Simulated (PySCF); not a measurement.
# Solver options tried on SnS

The same problem is solved with other solver options, one edit a run.

Program: PySCF 2.14.0. Level of theory: each script names its method and basis. These are calculated values, not measurements.

3 further runs of the same task are left out: 2 for a known fault of the program, 1 that didn't finish.

## 1. The starting structure

SnS: 2 atoms, charge 0, spin multiplicity 1.

Bond lengths: Sn1–S2 2.335 Å.

## 2. The run that the others are compared with

The input, input.py:

```python
from pyscf import gto, scf, mp

mol = gto.M(
    atom='Sn 0 0 0; S 0 0 2.335',
    basis='crenbl',
    ecp={'Sn': 'crenbl', 'S': 'crenbl'},
    charge=0,
    spin=0,
    symmetry=True,
    verbose=4,
)
mf = scf.RHF(mol)
mf.kernel()
mp.MP2(mf).kernel()
mf.dip_moment()
print('orbital energies (hartree):', mf.mo_energy[..., max(0, mol.nelec[1]-3):mol.nelec[0]+3].round(4))
```

Run with:

```console
$ python input.py
```

The log of this run is left out.

In short: E(SCF) = -77.997000 Eh, 10 cycles, E(MP2) − E(SCF) = -0.29382 Eh, μ = 5.23 D (of the SCF density).

The bond length is a typed value, not an optimised one.

## 3. Smearing width 0.05 hartree

Edit 1 changes smearing width: none → 0.05 hartree; step after the SCF: mp2 → none.

Changes to input.py since step 2:

```diff
@@ -1,2 +1,2 @@
-from pyscf import gto, scf, mp
+from pyscf import gto, scf
 
@@ -12,4 +12,4 @@
 mf = scf.RHF(mol)
+mf = scf.addons.smearing_(mf, sigma=0.05, method='fermi')
 mf.kernel()
-mp.MP2(mf).kernel()
 mf.dip_moment()
```

Run with:

```console
$ python input.py
```

Log:

```text
PySCF version 2.14.0

[INPUT] verbose = 4
[INPUT] num. atoms = 2
[INPUT] num. electrons = 20
[INPUT] charge = 0
[INPUT] spin (= nelec alpha-beta = 2S) = 0
[INPUT] symmetry True subgroup None
[INPUT] Mole.unit = angstrom
[INPUT] Symbol           X                Y                Z      unit          X                Y                Z       unit  Magmom
[INPUT]  1 Sn     0.000000000000   0.000000000000   0.000000000000 AA    0.000000000000   0.000000000000   0.000000000000 Bohr   0.0
[INPUT]  2 S      0.000000000000   0.000000000000   2.335000000000 AA    0.000000000000   0.000000000000   4.412510500859 Bohr   0.0

nuclear repulsion = 19.0367818917687
point group symmetry = Coov
symmetry origin: [0.         0.         1.06969952]
symmetry axis x: [1. 0. 0.]
symmetry axis y: [0. 1. 0.]
symmetry axis z: [0. 0. 1.]
num. orbitals of irrep A1 = 18
num. orbitals of irrep E1x = 11
num. orbitals of irrep E1y = 11
num. orbitals of irrep E2x = 4
num. orbitals of irrep E2y = 4
number of shells = 18
number of NR pGTOs = 48
number of NR cGTOs = 48
basis = crenbl
ecp = {'Sn': 'crenbl', 'S': 'crenbl'}

******** <class 'pyscf.scf.smearing.SmearingSymAdaptedRHF'> ********
method = SmearingSymAdaptedRHF
initial guess = minao
damping factor = 0
level_shift factor = 0
DIIS = <class 'pyscf.scf.diis.CDIIS'>
diis_start_cycle = 1
diis_space = 8
diis_damp = 0
SCF conv_tol = 1e-09
SCF conv_tol_grad = None
SCF max_cycles = 50
direct_scf = True
direct_scf_tol = 1e-13
Freeze 0 electrons in irreps []
    20 free electrons in irreps A1 E1x E1y E2x E2y
Set gradient conv threshold to 3.16228e-05
Initial guess from minao.
init E= -63.8701286162105
    sigma = 0.05  Optimized mu = -0.436636629117  entropy = 3.74361556023
    Total E(T) = -77.5496189874064  Free energy = -77.7367997654177  E0 = -77.6432093764121
cycle= 1 E= -77.5496189874064  delta_E= -13.7  |g|= 1.15  |ddm|= 4.56
    sigma = 0.05  Optimized mu = -0.142341872942  entropy = 1.39608164623
    Total E(T) = -77.8473165845958  Free energy = -77.9171206669072  E0 = -77.8822186257515
cycle= 2 E= -77.8473165845958  delta_E= -0.298  |g|= 0.643  |ddm|= 4.23
    sigma = 0.05  Optimized mu = -0.150229485279  entropy = 2.32362405062
    Total E(T) = -77.8847286905279  Free energy = -78.0009098930587  E0 = -77.9428192917933
cycle= 3 E= -77.8847286905279  delta_E= -0.0374  |g|= 0.163  |ddm|= 1.39
    sigma = 0.05  Optimized mu = -0.170788503616  entropy = 1.67630661886
    Total E(T) = -77.93038809487  Free energy = -78.0142034258129  E0 = -77.9722957603415
cycle= 4 E= -77.93038809487  delta_E= -0.0457  |g|= 0.0432  |ddm|= 0.294
    sigma = 0.05  Optimized mu = -0.168769022297  entropy = 1.66586738052
    Total E(T) = -77.9320673247394  Free energy = -78.0153606937655  E0 = -77.9737140092524
cycle= 5 E= -77.9320673247394  delta_E= -0.00168  |g|= 0.0044  |ddm|= 0.0869
    sigma = 0.05  Optimized mu = -0.16791486681  entropy = 1.63936440531
    Total E(T) = -77.9334407751902  Free energy = -78.0154089954558  E0 = -77.974424885323
cycle= 6 E= -77.9334407751902  delta_E= -0.00137  |g|= 0.000935  |ddm|= 0.0384
    sigma = 0.05  Optimized mu = -0.168175062893  entropy = 1.64072250546
    Total E(T) = -77.933376344234  Free energy = -78.0154124695069  E0 = -77.9743944068704
cycle= 7 E= -77.933376344234  delta_E= 6.44e-05  |g|= 0.00041  |ddm|= 0.00599
    sigma = 0.05  Optimized mu = -0.168128122964  entropy = 1.64255822083
    Total E(T) = -77.9332854505896  Free energy = -78.0154133616311  E0 = -77.9743494061103
cycle= 8 E= -77.9332854505896  delta_E= 9.09e-05  |g|= 0.000209  |ddm|= 0.00399
    sigma = 0.05  Optimized mu = -0.168121782853  entropy = 1.64248999199
    Total E(T) = -77.9332889089454  Free energy = -78.0154134085448  E0 = -77.9743511587451
cycle= 9 E= -77.9332889089454  delta_E= -3.46e-06  |g|= 1.76e-05  |ddm|= 0.00109
    sigma = 0.05  Optimized mu = -0.16811864658  entropy = 1.64245811701
    Total E(T) = -77.9332905030805  Free energy = -78.0154134089308  E0 = -77.9743519560056
cycle= 10 E= -77.9332905030805  delta_E= -1.59e-06  |g|= 4.65e-06  |ddm|= 0.000148
    sigma = 0.05  Optimized mu = -0.168118146195  entropy = 1.64245532951
    Total E(T) = -77.9332906424644  Free energy = -78.0154134089399  E0 = -77.9743520257022
cycle= 11 E= -77.9332906424644  delta_E= -1.39e-07  |g|= 9e-07  |ddm|= 1.07e-05
    sigma = 0.05  Optimized mu = -0.168118188038  entropy = 1.64245563742
    Total E(T) = -77.9332906270698  Free energy = -78.0154134089407  E0 = -77.9743520180052
cycle= 12 E= -77.9332906270698  delta_E= 1.54e-08  |g|= 9.35e-08  |ddm|= 4.38e-06
    sigma = 0.05  Optimized mu = -0.168118187223  entropy = 1.64245555809
    Total E(T) = -77.9332906310364  Free energy = -78.0154134089408  E0 = -77.9743520199886
cycle= 13 E= -77.9332906310364  delta_E= -3.97e-09  |g|= 6.18e-09  |ddm|= 2.35e-07
    sigma = 0.05  Optimized mu = -0.168118185844  entropy = 1.64245558739
    Total E(T) = -77.9332906295711  Free energy = -78.0154134089406  E0 = -77.9743520192559
cycle= 14 E= -77.9332906295711  delta_E= 1.47e-09  |g|= 4.73e-09  |ddm|= 2.86e-08
    sigma = 0.05  Optimized mu = -0.168118185428  entropy = 1.64245557818
    Total E(T) = -77.9332906300318  Free energy = -78.0154134089407  E0 = -77.9743520194863
cycle= 15 E= -77.9332906300318  delta_E= -4.61e-10  |g|= 5.15e-09  |ddm|= 3e-08
    sigma = 0.05  Optimized mu = -0.168118186234  entropy = 1.64245555996
    Total E(T) = -77.9332906309427  Free energy = -78.0154134089406  E0 = -77.9743520199417
Extra cycle  E= -77.9332906309427  delta_E= -9.11e-10  |g|= 4.33e-09  |ddm|= 3.86e-08
converged SCF energy = -77.9332906309427
Dipole moment(X, Y, Z, Debye):  0.00000,  0.00000, -4.73315
orbital energies (hartree): [-0.3471 -0.336  -0.336  -0.0155 -0.0155  0.1028]
```

Wall time 0.64 s (1 thread, shared host).

This run: E(SCF) = -77.933291 Eh (+1.7336 eV from the base), 15 cycles, μ = 4.73 D.

The energy is that at the smeared occupations, without the entropy term.

## 4. Initial guess chk

Edit 2 changes initial guess: minao → chk.

Changes to input.py since step 2:

```diff
@@ -12,2 +12,3 @@
 mf = scf.RHF(mol)
+mf.init_guess = 'chk'
 mf.kernel()
```

Run with:

```console
$ python input.py
```

Log, shortened:

```text
[lines on the frontier levels of each cycle are left out]
[... 30 set-up lines left out, the same as in an earlier log ...]
******** <class 'pyscf.scf.hf_symm.SymAdaptedRHF'> ********
method = SymAdaptedRHF
initial guess = chk
[... 16 set-up lines left out, the same as in an earlier log ...]
init E= -63.8701286162105
cycle= 1 E= -77.7812063299619  delta_E= -13.9  |g|= 1.29  |ddm|= 4.58
cycle= 2 E= -77.9593987202087  delta_E= -0.178  |g|= 0.521  |ddm|= 3.94
cycle= 3 E= -77.9948012544279  delta_E= -0.0354  |g|= 0.0712  |ddm|= 0.907
cycle= 4 E= -77.9964732787414  delta_E= -0.00167  |g|= 0.0341  |ddm|= 0.19
cycle= 5 E= -77.996958232731  delta_E= -0.000485  |g|= 0.00451  |ddm|= 0.058
cycle= 6 E= -77.9969938292208  delta_E= -3.56e-05  |g|= 0.00171  |ddm|= 0.0271
cycle= 7 E= -77.9969991099039  delta_E= -5.28e-06  |g|= 0.000548  |ddm|= 0.00908
cycle= 8 E= -77.9969996215335  delta_E= -5.12e-07  |g|= 5.74e-05  |ddm|= 0.00376
cycle= 9 E= -77.9969996235241  delta_E= -1.99e-09  |g|= 7.15e-06  |ddm|= 0.000215
cycle= 10 E= -77.996999623572  delta_E= -4.78e-11  |g|= 5.39e-07  |ddm|= 3.61e-05
Extra cycle  E= -77.9969996235722  delta_E= -2.27e-13  |g|= 1.93e-07  |ddm|= 1.59e-06
converged SCF energy = -77.9969996235722

******** <class 'pyscf.mp.mp2.RMP2'> ********
nocc = 10, nmo = 48
E(RMP2) = -78.2908204845815  E_corr = -0.29382086100937
E(SCS-RMP2) = -78.2760121117172  E_corr = -0.27901248814498
E_corr(same-spin) = -0.0848913981533813
E_corr(oppo-spin) = -0.208929462855988
Dipole moment(X, Y, Z, Debye):  0.00000,  0.00000, -5.22934
orbital energies (hartree): [-0.3491 -0.3364 -0.3364 -0.0062 -0.0062  0.1054]
```

Wall time 0.69 s (1 thread, shared host).

Result: E(SCF) = -77.997000 Eh (no change), 10 cycles, E(MP2) − E(SCF) = -0.29382 Eh, μ = 5.23 D (of the SCF density).

## 5. Initial guess random

Edit 3 changes initial guess: minao → random.

Changes to input.py since step 2:

```diff
@@ -12,2 +12,3 @@
 mf = scf.RHF(mol)
+mf.init_guess = 'random'
 mf.kernel()
```

Run with:

```console
$ python input.py
```

Log, shortened:

```text
[lines on the frontier levels of each cycle are left out]
[... 32 set-up lines left out, the same as in an earlier log ...]
initial guess = random
[... 15 set-up lines left out, the same as in an earlier log ...]
init E= -63.8701286162105
cycle= 1 E= -77.7812063299619  delta_E= -13.9  |g|= 1.29  |ddm|= 4.58
cycle= 2 E= -77.9593987202087  delta_E= -0.178  |g|= 0.521  |ddm|= 3.94
cycle= 3 E= -77.9948012544279  delta_E= -0.0354  |g|= 0.0712  |ddm|= 0.907
cycle= 4 E= -77.9964732787414  delta_E= -0.00167  |g|= 0.0341  |ddm|= 0.19
cycle= 5 E= -77.996958232731  delta_E= -0.000485  |g|= 0.00451  |ddm|= 0.058
cycle= 6 E= -77.9969938292208  delta_E= -3.56e-05  |g|= 0.00171  |ddm|= 0.0271
cycle= 7 E= -77.9969991099039  delta_E= -5.28e-06  |g|= 0.000548  |ddm|= 0.00908
cycle= 8 E= -77.9969996215335  delta_E= -5.12e-07  |g|= 5.74e-05  |ddm|= 0.00376
cycle= 9 E= -77.9969996235241  delta_E= -1.99e-09  |g|= 7.15e-06  |ddm|= 0.000215
cycle= 10 E= -77.996999623572  delta_E= -4.78e-11  |g|= 5.39e-07  |ddm|= 3.61e-05
Extra cycle  E= -77.9969996235722  delta_E= -2.27e-13  |g|= 1.93e-07  |ddm|= 1.59e-06
converged SCF energy = -77.9969996235722

******** <class 'pyscf.mp.mp2.RMP2'> ********
nocc = 10, nmo = 48
E(RMP2) = -78.2908204845815  E_corr = -0.29382086100937
E(SCS-RMP2) = -78.2760121117172  E_corr = -0.27901248814498
E_corr(same-spin) = -0.0848913981533813
E_corr(oppo-spin) = -0.208929462855988
Dipole moment(X, Y, Z, Debye):  0.00000,  0.00000, -5.22934
orbital energies (hartree): [-0.3491 -0.3364 -0.3364 -0.0062 -0.0062  0.1054]
```

Wall time 0.68 s (1 thread, shared host).

Result: E(SCF) = -77.997000 Eh (no change), 10 cycles, E(MP2) − E(SCF) = -0.29382 Eh, μ = 5.23 D (of the SCF density).

## 6. DIIS space 4

Edit 4 changes DIIS space: default → 4.

Changes to input.py since step 2:

```diff
@@ -12,2 +12,3 @@
 mf = scf.RHF(mol)
+mf.diis_space = 4
 mf.kernel()
```

Run with:

```console
$ python input.py
```

Log, shortened:

```text
[lines on the frontier levels of each cycle are left out]
[... 37 set-up lines left out, the same as in an earlier log ...]
diis_space = 4
[... 10 set-up lines left out, the same as in an earlier log ...]
init E= -63.8701286162105
cycle= 1 E= -77.7812063299619  delta_E= -13.9  |g|= 1.29  |ddm|= 4.58
cycle= 2 E= -77.9593987202087  delta_E= -0.178  |g|= 0.521  |ddm|= 3.94
cycle= 3 E= -77.9948012544279  delta_E= -0.0354  |g|= 0.0712  |ddm|= 0.907
cycle= 4 E= -77.9964732787414  delta_E= -0.00167  |g|= 0.0341  |ddm|= 0.19
cycle= 5 E= -77.996958232731  delta_E= -0.000485  |g|= 0.00451  |ddm|= 0.058
cycle= 6 E= -77.9969920764763  delta_E= -3.38e-05  |g|= 0.00198  |ddm|= 0.0249
cycle= 7 E= -77.9969989367621  delta_E= -6.86e-06  |g|= 0.00065  |ddm|= 0.0107
cycle= 8 E= -77.9969996127611  delta_E= -6.76e-07  |g|= 0.000141  |ddm|= 0.00415
cycle= 9 E= -77.9969996214832  delta_E= -8.72e-09  |g|= 5.48e-05  |ddm|= 0.000284
cycle= 10 E= -77.9969996232893  delta_E= -1.81e-09  |g|= 2.32e-05  |ddm|= 0.000305
cycle= 11 E= -77.9969996235654  delta_E= -2.76e-10  |g|= 2.77e-06  |ddm|= 6.51e-05
Extra cycle  E= -77.9969996235706  delta_E= -5.23e-12  |g|= 1.13e-06  |ddm|= 9.17e-06
converged SCF energy = -77.9969996235706

******** <class 'pyscf.mp.mp2.RMP2'> ********
nocc = 10, nmo = 48
E(RMP2) = -78.2908203469438  E_corr = -0.293820723373187
E(SCS-RMP2) = -78.2760119842032  E_corr = -0.279012360632556
E_corr(same-spin) = -0.0848913547099247
E_corr(oppo-spin) = -0.208929368663262
Dipole moment(X, Y, Z, Debye):  0.00000,  0.00000, -5.22933
orbital energies (hartree): [-0.3491 -0.3364 -0.3364 -0.0062 -0.0062  0.1054]
```

Run time: 0.7 s. Hardware: 1 thread, shared host.

This run: E(SCF) = -77.997000 Eh (no change), 11 cycles, E(MP2) − E(SCF) = -0.29382 Eh, μ = 5.23 D (of the SCF density).

## 7. Side by side

| run | E(SCF) (hartree) | from base (eV) | cycles | gap (eV) | SCF dipole (D) | after the SCF |
| --- | --- | --- | --- | --- | --- | --- |
| base | -77.997000 | 0 | 10 | 8.99 | 5.23 | MP2 correlation -7.995 eV |
| smearing width 0.05 hartree | -77.933291 | +1.7336 | 15 | n/a | 4.73 | n/a |
| initial guess chk | -77.997000 | 0.0000 | 10 | 8.99 | 5.23 | MP2 correlation -7.995 eV |
| initial guess random | -77.997000 | 0.0000 | 10 | 8.99 | 5.23 | MP2 correlation -7.995 eV |
| DIIS space 4 | -77.997000 | 0.0000 | 11 | 8.99 | 5.23 | MP2 correlation -7.995 eV |

Wall time on 1 thread, shared host, start-up included: base 0.74 s; smearing width 0.05 hartree 0.64 s; initial guess chk 0.69 s; initial guess random 0.68 s; DIIS space 4 0.7 s.

Distance from each run's final energy (log10 hartree) by cycle:

| run | cycle 1 | cycle 2 | cycle 3 | cycle 5 | cycle 8 | cycle 12 |
| --- | --- | --- | --- | --- | --- | --- |
| base | -0.7 | -1.4 | -2.7 | -4.4 | -8.7 | done |
| smearing width 0.05 hartree | -0.4 | -1.1 | -1.3 | -2.9 | -5.3 | -8.4 |
| initial guess chk | -0.7 | -1.4 | -2.7 | -4.4 | -8.7 | done |
| initial guess random | -0.7 | -1.4 | -2.7 | -4.4 | -8.7 | done |
| DIIS space 4 | -0.7 | -1.4 | -2.7 | -4.4 | -8.0 | done |

**Reading.** With initial guess chk or initial guess random or DIIS space 4 the SCF ends at the base energy. PySCF falls back to minao for a guess that it doesn't know or can't read, so that run repeats the base. With initial guess chk, initial guess random, DIIS space 4 the path hardly changes: 10 to 11 cycles against 10.
